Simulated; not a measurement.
What does this script print? It uses the program's Python interface.

`energy.py`:
```python
'''Electronic structure of the CH3GeNS molecule.'''

from pathlib import Path
import warnings

import dft as az
import numpy as np
import pandas as pd

warnings.simplefilter('ignore', az.DeckWarning)

geometry_ang = [
    ('N', (1.8589, -1.8387, 0.735)),
    ('C', (1.0527, -0.9298, 0.5851)),
    ('Ge', (-0.2108, 0.4932, 0.3469)),
    ('S', (-1.6357, -0.0836, -1.14)),
    ('H', (0.574, 1.7471, -0.1527)),
    ('H', (-0.868, 0.8119, 1.7137)),
    ('H', (-0.7099, -0.2681, -2.1337)),
]
ch3gens = az.Crystal.molecule()
for symbol, xyz in geometry_ang:
    ch3gens = ch3gens.atom(symbol, xyz)

setup = (
    ch3gens.calculation()
    .basis(gaussian='def2-SVP')
    .correlation('ccsd_t', electrons='valence')
    .accuracy('medium')
    .forces()
    .orbitals()
)
print(setup.to_yaml())
outcome = setup.run(threads=1, pin='off', runs_dir='runs')
summary = outcome.report

for key in ('converged', 'free_energy_ev', 'reference_energy_ev', 'n_frozen', 'n_occupied', 'n_virtual'):
    print(f'{key:22s} {summary[key]}')

parts = summary['correlation']
for name in ('random_phase', 'coupled_cluster', 'perturbative'):
    if name in parts:
        print(f'{name:16s} {parts[name]["energy"]["hartree"]:12.7f} Ha')
if 'second_order' in parts:
    pair = parts['second_order']
    print(f'MP2 same spin {pair["same_spin"]["hartree"]:.7f} Ha, opposite spin {pair["opposite_spin"]["hartree"]:.7f} Ha')

field = summary['mean_field']
print('<S^2> =', round(abs(field['state']['spin_squared']), 4), ' all-electron relativity setting:', field['relativity'])
print('passes:', field['passes'])
if 'symmetry' in field:
    print('occupied orbitals by irrep:', field['symmetry']['occupied'])

symbols = [site.symbol for site in ch3gens.cartesian_sites]
print('forces (eV/A)')
for symbol, f in zip(symbols, summary['forces_ev_ang']):
    print(f'  {symbol:2s} {f[0]:9.4f} {f[1]:9.4f} {f[2]:9.4f}')

charges = summary['charge_distribution']
table = pd.DataFrame({'atom': symbols, 'mulliken': charges['mulliken_charges_e'], 'lowdin': charges['lowdin_charges_e']})
print(table.round(3).to_string())
print('dipole (e A):', np.round(charges['dipole_moment_e_ang'], 4) + 0.0)

lines = Path(summary['orbitals_path']).read_text().splitlines()
field_of = lambda key: [line.split('=')[1].strip() for line in lines if line.startswith(key)]
orbitals = [(27.211386 * float(e), s, float(n)) for e, s, n in zip(field_of('Ene='), field_of('Spin='), field_of('Occup='))]
homo = max(e for e, _, n in orbitals if n > 0.5)
lumo = min(e for e, _, n in orbitals if n < 0.5)
for e, spin, n in sorted(orbitals):
    if homo - 6 < e < lumo + 5:
        print(f'{spin:6s} {e:10.3f} eV  occupation {n:.0f}')
```

`python energy.py` gives:
```text
crystal:
  periodic: [false, false, false]
  atoms:
    - { symbol: "N", position_ang: [1.8589, -1.8387, 0.735] }
    - { symbol: C, position_ang: [1.0527, -0.9298, 0.5851] }
    - { symbol: Ge, position_ang: [-0.2108, 0.4932, 0.3469] }
    - { symbol: S, position_ang: [-1.6357, -0.0836, -1.14] }
    - { symbol: H, position_ang: [0.574, 1.7471, -0.1527] }
    - { symbol: H, position_ang: [-0.868, 0.8119, 1.7137] }
    - { symbol: H, position_ang: [-0.7099, -0.2681, -2.1337] }
accuracy: medium
basis:
  gaussian:
    orbitals: def2-SVP
correlation:
  method: ccsd_t
  electrons: valence
output:
  orbitals: {}
  forces: true

converged              True
free_energy_ev         -69856.8746380989
reference_energy_ev    -69837.87513116992
n_frozen               16
n_occupied             [16, 16]
n_virtual              [61, 61]
coupled_cluster    -0.6723920 Ha
perturbative       -0.0258270 Ha
MP2 same spin -0.1777328 Ha, opposite spin -0.4749983 Ha
<S^2> = 0.0  all-electron relativity setting: none
passes: {'evaluations': 20, 'products': 38}
occupied orbitals by irrep: [{'A': 32}, {'A': 32}]
forces (eV/A)
  N    -3.2233    3.6188   -0.6287
  C     3.5506   -3.8845    0.7947
  Ge    0.9346    1.3971    0.8299
  S    -0.8811   -0.5578   -1.3262
  H    -0.1145   -0.4723    0.2680
  H     0.0573   -0.2326   -0.4520
  H    -0.3237    0.1314    0.5142
  atom  mulliken  lowdin
0    N    -0.084   0.090
1    C    -0.232  -0.260
2   Ge     0.536   0.031
3    S    -0.186   0.236
4    H    -0.071  -0.056
5    H    -0.053  -0.043
6    H     0.090   0.001
dipole (e A): [-0.3052  0.4968 -0.1528]
Alpha     -15.614 eV  occupation 2
Alpha     -14.841 eV  occupation 2
Alpha     -14.170 eV  occupation 2
Alpha     -13.333 eV  occupation 2
Alpha     -12.473 eV  occupation 2
Alpha     -12.229 eV  occupation 2
Alpha     -10.960 eV  occupation 2
Alpha       2.625 eV  occupation 0
Alpha       2.998 eV  occupation 0
Alpha       3.691 eV  occupation 0
Alpha       3.993 eV  occupation 0
Alpha       4.904 eV  occupation 0
Alpha       6.268 eV  occupation 0
Alpha       6.677 eV  occupation 0
Alpha       7.242 eV  occupation 0
```

Notes:
- The settings weren't tested for convergence.
- The geometry is a force-field or estimated start, not a minimum of this method, and the basis set is short of its limit.
- The Löwdin charges here are taken after orthogonalising the functions within each atom; they differ from plain Löwdin charges, and their signs can be unphysical.
- Alpha marks a spatial orbital of a restricted run, filled by both spins.
- Levels such as HOMO and LUMO are orbital energies: in Hartree-Fock the gap is too wide and the LUMO hangs on the basis.
- Inner cores stay frozen; a filled d shell under the valence of the heavier atoms is correlated with it.
- S² is that of the Hartree-Fock reference.
- Wall time of the script: 39 s on 1 thread of AMD EPYC 7B13 (Zen 3) (shared host), peak memory 0.54 GiB.
